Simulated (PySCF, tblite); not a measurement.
# FeNO3−: changes of charge

Wanted: changes of charge for FeNO3− (`[N]#[Fe-](=[O])(=[O])=[O]`).

Computed with tblite 0.8.0 and PySCF 2.14.0 and routines of our own; the level stands in each step. Atoms count from 0.

### 1 The system as given

5 atoms, charge -1, multiplicity 1; geometry from: start built from the parent or by distance geometry.

### 2 Relaxing the molecule with GFN2-xTB

The job: settings as JSON, then the geometry in Å.

```
{"job": {"kind": "relax", "xc": "GFN2-xTB", "basis": "xTB"}, "charge": -1, "multiplicity": 1}
Fe     0.022500     0.004700    -0.000800
O     -0.005000    -0.015900     1.497800
O      1.446700    -0.004900    -0.517200
O     -0.732300     1.255100    -0.512900
N     -0.714600    -1.233300    -0.501300
```

Started as:

```bash
$ OMP_NUM_THREADS=1 python redox_run.py task.json out
```

The driver reads the jobs from task.json and runs them one after another.

The log of the run:

```text
step      E/eV     max force
  0    -501.53370    1.638
  1    -501.55508    0.838
  2    -501.56053    0.148
  3    -501.56171    0.125
  4    -501.56284    0.115
  5    -501.56298    0.084
  6    -501.56304    0.010
  7    -501.56305    0.004
```

Step by step:

```
step  energy from step 0 (eV)  largest force (eV/Å)
   0                   0.0000                1.6381
   1                  -0.0214                0.8385
   2                  -0.0268                0.1478
   3                  -0.0280                0.1254
   4                  -0.0291                0.1148
   5                  -0.0293                0.0842
   6                  -0.0293                0.0104
   7                  -0.0293                0.0037
```

Distances of close pairs at the start and the end, largest changes first:

```
  bond  before (Å)  after (Å)  change (Å)
Fe0–O3       1.548      1.517      -0.031
Fe0–O1       1.499      1.517      +0.018
Fe0–N4       1.525      1.523      -0.002
Fe0–O2       1.515      1.517      +0.002
```

The next job starts from the end point, and lists it.

### 3 Harmonic vibrations with GFN2-xTB

The job: settings as JSON, then the geometry in Å.

```
{"job": {"kind": "ir", "xc": "GFN2-xTB", "basis": "xTB"}, "charge": -1, "multiplicity": 1}
Fe     0.009763     0.011988    -0.002458
O      0.000782    -0.010750     1.514052
O      1.435454    -0.005012    -0.519470
O     -0.719612     1.239738    -0.513278
N     -0.709143    -1.230258    -0.513226
```

The log of the run:

```text
mode    cm-1     km/mol
  1     388.1     18.76
  2     388.2     18.68
  3     437.9     39.49
  4     451.4     41.69
  5     451.4     41.70
  6     881.0     53.38
  7     996.3    313.02
  8     996.5    312.99
  9    1258.0    102.39
ZPE 37.376  H(298)-E 51.460  G(298)-E -33.420 kJ/mol  S 284.69 J/(mol K)
```

The strongest bands and the atoms that carry them (share of the mass-weighted mode):

```
cm⁻¹  km/mol                                atoms
 388    18.8            O2 47 %, O3 23 %, O1 20 %
 438    39.5  Fe0 25 %, O3 22 %, O2 22 %, O1 22 %
 451    41.7  N4 50 %, O2 20 %, Fe0 15 %, O1 12 %
 451    41.7  N4 50 %, O3 20 %, Fe0 15 %, O1 12 %
 881    53.4            O1 30 %, O3 30 %, O2 30 %
 996   313.0           O1 39 %, O3 31 %, Fe0 30 %
 996   313.0           O2 46 %, Fe0 30 %, O3 16 %
1258   102.4                    N4 72 %, Fe0 25 %
```

### 4 Geometry optimisation at BP86-D3(BJ)/ma-def2-SVP

The job: settings as JSON, then the geometry in Å.

```
{"job": {"xc": "BP86", "basis": "ma-def2-SVP", "d3": "d3bj", "grid": 1, "kind": "geom"}, "charge": -1, "multiplicity": 1}
Fe     0.009763     0.011988    -0.002458
O      0.000782    -0.010750     1.514052
O      1.435454    -0.005012    -0.519470
O     -0.719612     1.239738    -0.513278
N     -0.709143    -1.230258    -0.513226
```

The log of the run:

```text
step   0  E = -1543.95680737  max force = 0.131074
step   1  E = -1544.00044689  max force = 0.003330
step   2  E = -1544.00048479  max force = 0.001153
step   3  E = -1544.00049827  max force = 0.000419
step   4  E = -1544.00051216  max force = 0.001347
step   5  E = -1544.00053904  max force = 0.004612
step   6  E = -1544.00059096  max force = 0.003472
step   7  E = -1544.00065587  max force = 0.000742
step   8  E = -1544.00069223  max force = 0.000800
step   9  E = -1544.00069236  max force = 0.000252
optimisation converged
```

It took 64 s on 1 thread of Intel Xeon Platinum 8375C at 2.90GHz, shared host.

Step by step:

```
step  energy from step 0 (eV)  largest force component (eV/Å)
   0                   0.0000                          6.7401
   1                  -1.1875                          0.1712
   2                  -1.1885                          0.0593
   3                  -1.1889                          0.0215
   4                  -1.1893                          0.0693
   5                  -1.1900                          0.2372
   6                  -1.1914                          0.1785
   7                  -1.1932                          0.0382
   8                  -1.1942                          0.0411
   9                  -1.1942                          0.0130
```

Close pairs (by a distance rule), those that changed most:

```
  bond  before (Å)  after (Å)  change (Å)
Fe0–O3       1.517      1.642      +0.125
Fe0–O1       1.517      1.642      +0.125
Fe0–O2       1.517      1.642      +0.125
Fe0–N4       1.523      1.570      +0.046
```

The next job starts from the end point, and lists it.

```
                         at the end point                value
  point group (found at 0.08 Å tolerance)                  C3v
rotational constants (GHz, main isotopes)  4.779, 4.774, 4.360
```

### 5 Single point (FeNO3−): B3LYP-D3(BJ)/ma-def2-SVP

Geometry: BP86-D3(BJ)/ma-def2-SVP.

The job: settings as JSON, then the geometry in Å.

```
{"job": {"kind": "sp", "xc": "B3LYP", "basis": "ma-def2-SVP", "d3": "d3bj", "grid": 2}, "charge": -1, "multiplicity": 1}
Fe     0.002573    -0.002190    -0.008361
O     -0.071538    -0.189888     1.621128
O      1.566783     0.081297    -0.499604
O     -0.802985     1.356676    -0.456234
N     -0.677078    -1.240940    -0.692476
```

The log of the run:

```text
coarse grid: 28112 points
cycle   1  E = -1533.3277965578  dE =  9.227e+00  |g| = 5.538e+00  |ddm| = 6.077e+00
cycle   2  E = -1508.3482085688  dE =  2.498e+01  |g| = 1.006e+01  |ddm| = 1.926e+02
cycle   3  E = -1531.2901441693  dE = -2.294e+01  |g| = 6.551e+00  |ddm| = 1.852e+02
cycle   4  E = -1531.4751943448  dE = -1.851e-01  |g| = 6.588e+00  |ddm| = 8.859e+00
cycle   5  E = -1541.2661706948  dE = -9.791e+00  |g| = 3.195e+00  |ddm| = 5.639e+00
cycle   6  E = -1542.1464132105  dE = -8.802e-01  |g| = 2.677e+00  |ddm| = 3.120e+00
cycle   7  E = -1538.8359569544  dE =  3.310e+00  |g| = 4.567e+00  |ddm| = 3.550e+00
cycle   8  E = -1543.3134354235  dE = -4.477e+00  |g| = 1.481e+00  |ddm| = 2.671e+00
cycle   9  E = -1540.9785017433  dE =  2.335e+00  |g| = 3.932e+00  |ddm| = 2.359e+00
cycle  10  E = -1542.2779974573  dE = -1.299e+00  |g| = 2.856e+00  |ddm| = 2.576e+00
cycle  11  E = -1543.6134905312  dE = -1.335e+00  |g| = 7.576e-01  |ddm| = 2.111e+00
cycle  12  E = -1543.6529882613  dE = -3.950e-02  |g| = 4.602e-01  |ddm| = 3.617e-01
cycle  13  E = -1543.6792960184  dE = -2.631e-02  |g| = 2.612e-01  |ddm| = 1.707e-01
cycle  14  E = -1543.6858654131  dE = -6.569e-03  |g| = 1.488e-01  |ddm| = 1.008e-01
cycle  15  E = -1543.6898975913  dE = -4.032e-03  |g| = 3.074e-02  |ddm| = 9.441e-02
cycle  16  E = -1543.6900526854  dE = -1.551e-04  |g| = 6.747e-03  |ddm| = 1.776e-02
cycle  17  E = -1543.6900619222  dE = -9.237e-06  |g| = 1.752e-03  |ddm| = 7.222e-03
final grid: 57872 points
cycle  18  E = -1543.6898591632  dE =  2.221e-05  |g| = 1.296e-02  |ddm| = 1.020e-02
cycle  19  E = -1543.6882241286  dE =  1.635e-03  |g| = 1.130e-01  |ddm| = 6.687e-02
cycle  20  E = -1543.6898530379  dE = -1.629e-03  |g| = 1.181e-02  |ddm| = 5.907e-02
cycle  21  E = -1543.6898821201  dE = -2.908e-05  |g| = 4.767e-04  |ddm| = 7.858e-03
cycle  22  E = -1543.6898821596  dE = -3.950e-08  |g| = 1.632e-04  |ddm| = 6.955e-04
cycle  23  E = -1543.6898821588  dE =  8.299e-10  |g| = 2.044e-04  |ddm| = 2.590e-04
cycle  24  E = -1543.6898821699  dE = -1.108e-08  |g| = 3.255e-05  |ddm| = 2.120e-04
cycle  25  E = -1543.6898821719  dE = -2.029e-09  |g| = 9.628e-06  |ddm| = 2.439e-04
converged SCF energy = -1543.6898821719
```

It took 4.7 s on 1 thread of Intel Xeon Platinum 8375C at 2.90GHz, shared host; peak memory 0.49 GiB.

### 6 Single point (FeNO₃ radical): B3LYP-D3(BJ)/ma-def2-SVP

Geometry: BP86-D3(BJ)/ma-def2-SVP, that of another charge or spin state.

The job: settings as JSON, then the geometry in Å.

```
{"job": {"kind": "sp", "xc": "B3LYP", "basis": "ma-def2-SVP", "d3": "d3bj", "grid": 2}, "charge": 0, "multiplicity": 2}
Fe     0.002573    -0.002190    -0.008361
O     -0.071538    -0.189888     1.621128
O      1.566783     0.081297    -0.499604
O     -0.802985     1.356676    -0.456234
N     -0.677078    -1.240940    -0.692476
```

The log of the run:

```text
final grid: 57872 points
cycle   1  E = -1543.5261122986  dE =  4.806e-06  |g| = 4.145e-03  |ddm| = 3.161e-03
cycle   2  E = -1543.5258462421  dE =  2.661e-04  |g| = 3.089e-02  |ddm| = 2.083e-02
cycle   3  E = -1543.5261116095  dE = -2.654e-04  |g| = 4.083e-03  |ddm| = 1.832e-02
cycle   4  E = -1543.5261180249  dE = -6.415e-06  |g| = 3.611e-04  |ddm| = 2.611e-03
cycle   5  E = -1543.5261181174  dE = -9.255e-08  |g| = 3.525e-04  |ddm| = 4.713e-04
cycle   6  E = -1543.5261184737  dE = -3.562e-07  |g| = 3.326e-04  |ddm| = 1.407e-03
cycle   7  E = -1543.5261195155  dE = -1.042e-06  |g| = 3.483e-04  |ddm| = 4.572e-03
cycle   8  E = -1543.5261207753  dE = -1.260e-06  |g| = 2.656e-04  |ddm| = 6.402e-03
cycle   9  E = -1543.5261220934  dE = -1.318e-06  |g| = 1.902e-04  |ddm| = 8.888e-03
cycle  10  E = -1543.5261226917  dE = -5.982e-07  |g| = 1.585e-04  |ddm| = 5.563e-03
cycle  11  E = -1543.5261233025  dE = -6.108e-07  |g| = 7.437e-05  |ddm| = 8.483e-03
cycle  12  E = -1543.5261233799  dE = -7.745e-08  |g| = 1.254e-04  |ddm| = 1.941e-03
cycle  13  E = -1543.5261234304  dE = -5.049e-08  |g| = 6.130e-05  |ddm| = 1.315e-03
cycle  14  E = -1543.5261234807  dE = -5.026e-08  |g| = 6.040e-05  |ddm| = 4.765e-03
cycle  15  E = -1543.5261234769  dE =  3.727e-09  |g| = 4.638e-05  |ddm| = 2.717e-03
converged SCF energy = -1543.5261234769
```

Run time: 3.5 min. Hardware: 1 thread of Intel Xeon Platinum 8375C at 2.90GHz, shared host; peak memory 0.71 GiB.

### 7 Geometry optimisation with GFN2-xTB

This step treats FeNO₃ radical.

The job: settings as JSON, then the geometry in Å.

```
{"job": {"kind": "relax", "xc": "GFN2-xTB", "basis": "xTB"}, "charge": 0, "multiplicity": 2}
Fe     0.018800    -0.008300    -0.013600
O     -0.082300    -0.181200     1.598100
O      1.584200     0.073700    -0.496400
O     -0.805500     1.371300    -0.476800
N     -0.680300    -1.244800    -0.681100
```

The log of the run:

```text
step      E/eV     max force
  0    -490.93294    4.912
  1    -491.88620    3.623
  2    -491.67259    8.795
  3    -492.36935    2.118
  4    -492.42921    0.735
  5    -492.43774    0.270
  6    -492.43876    0.150
  7    -492.43924    0.065
  8    -492.43980    0.045
  9    -492.43985    0.015
 10    -492.43986    0.011
 11    -492.43986    0.009
```

Relaxation path: (the energy doesn't fall at every step)

```
step  energy from step 0 (eV)  largest force (eV/Å)
   0                   0.0000                4.9120
   1                  -0.9533                3.6231
   2                  -0.7397                8.7955
   3                  -1.4364                2.1185
   4                  -1.4963                0.7349
   5                  -1.5048                0.2705
   6                  -1.5058                0.1501
   7                  -1.5063                0.0649
   8                  -1.5069                0.0448
   9                  -1.5069                0.0149
  10                  -1.5069                0.0107
  11                  -1.5069                0.0085
```

Distances of close pairs at the start and the end, largest changes first:

```
  bond  before (Å)  after (Å)  change (Å)
Fe0–O3       1.673      1.476      -0.197
Fe0–O2       1.640      1.476      -0.164
Fe0–O1       1.624      1.476      -0.148
Fe0–N4       1.569      1.554      -0.015
```

The final coordinates are the input of the step that follows.

### 8 Harmonic vibrations with GFN2-xTB

The job: settings as JSON, then the geometry in Å.

```
{"job": {"kind": "ir", "xc": "GFN2-xTB", "basis": "xTB"}, "charge": 0, "multiplicity": 2}
Fe     0.030525     0.044978     0.009430
O     -0.066741    -0.157846     1.468024
O      1.431915     0.070503    -0.452454
O     -0.717111     1.237603    -0.434057
N     -0.643589    -1.184578    -0.660861
```

The log of the run:

```text
mode    cm-1     km/mol
  1     340.8      0.30
  2     341.0      0.32
  3     390.2     80.02
  4     411.1     58.33
  5     411.3     58.03
  6     955.2     16.83
  7    1087.6     43.92
  8    1103.0    192.30
  9    1103.2    192.30
ZPE 36.746  H(298)-E 51.331  G(298)-E -36.097 kJ/mol  S 293.23 J/(mol K)
```

Which atoms move in the most intense modes:

```
cm⁻¹  km/mol                                atoms
 341     0.3   N4 38 %, O1 27 %, O3 18 %, O2 16 %
 390    80.0  Fe0 28 %, O2 22 %, O3 22 %, O1 22 %
 411    58.3  O1 35 %, Fe0 24 %, O3 16 %, N4 14 %
 411    58.0  O2 30 %, O3 26 %, Fe0 24 %, N4 13 %
 955    16.8   O1 28 %, O3 28 %, O2 28 %, N4 16 %
1088    43.9                    N4 65 %, Fe0 24 %
1103   192.3           O3 45 %, Fe0 28 %, O2 23 %
1103   192.3           O1 44 %, Fe0 28 %, O2 25 %
```

### 9 Relaxing the molecule at BP86-D3(BJ)/ma-def2-SVP

This step treats FeNO3 radical.

The job: settings as JSON, then the geometry in Å.

```
{"job": {"xc": "BP86", "basis": "ma-def2-SVP", "d3": "d3bj", "grid": 1, "kind": "geom"}, "charge": 0, "multiplicity": 2}
Fe     0.030525     0.044978     0.009430
O     -0.066741    -0.157846     1.468024
O      1.431915     0.070503    -0.452454
O     -0.717111     1.237603    -0.434057
N     -0.643589    -1.184578    -0.660861
```

The log of the run:

```text
step   0  E = -1543.77026811  max force = 0.166009
step   1  E = -1543.83138589  max force = 0.019047
step   2  E = -1543.83235807  max force = 0.007213
step   3  E = -1543.83255027  max force = 0.002107
step   4  E = -1543.83256237  max force = 0.001363
step   5  E = -1543.83256054  max force = 0.000475
step   6  E = -1543.83255886  max force = 0.000457
step   7  E = -1543.83256144  max force = 0.000445
step   8  E = -1543.83256491  max force = 0.000500
step   9  E = -1543.83256864  max force = 0.000604
step  10  E = -1543.83257259  max force = 0.000715
step  11  E = -1543.83257676  max force = 0.000798
step  12  E = -1543.83257879  max force = 0.001016
step  13  E = -1543.83258199  max force = 0.001118
step  14  E = -1543.83258665  max force = 0.001105
step  15  E = -1543.83259344  max force = 0.000825
step  16  E = -1543.83260069  max force = 0.000378
optimisation converged
```

Wall time 6.4 min (1 thread of Intel Xeon Platinum 8375C at 2.90GHz, shared host); peak memory 0.45 GiB.

The steps of the relaxation:

```
step  energy from step 0 (eV)  largest force component (eV/Å)
   0                   0.0000                          8.5365
   1                  -1.6631                          0.9794
   2                  -1.6896                          0.3709
   3                  -1.6948                          0.1083
   4                  -1.6951                          0.0701
   5                  -1.6951                          0.0244
   6                  -1.6950                          0.0235
   7                  -1.6951                          0.0229
   8                  -1.6952                          0.0257
   9                  -1.6953                          0.0311
  10                  -1.6954                          0.0368
  11                  -1.6955                          0.0410
  12                  -1.6956                          0.0522
  13                  -1.6956                          0.0575
  14                  -1.6958                          0.0568
  15                  -1.6960                          0.0424
  16                  -1.6962                          0.0194
```

Close pairs (by a distance rule), those that changed most:

```
  bond  before (Å)  after (Å)  change (Å)
Fe0–O1       1.476      1.644      +0.168
Fe0–O3       1.476      1.608      +0.132
Fe0–O2       1.476      1.607      +0.131
Fe0–N4       1.554      1.599      +0.045
```

The end geometry stands in the next job.

```
                         at the end point                value
  point group (found at 0.08 Å tolerance)                   Cs
rotational constants (GHz, main isotopes)  4.957, 4.776, 4.374
                        dipole moment (D)                 0.84
                                     ⟨S²⟩                0.860
```

(Part 1 of 3 ends here.)
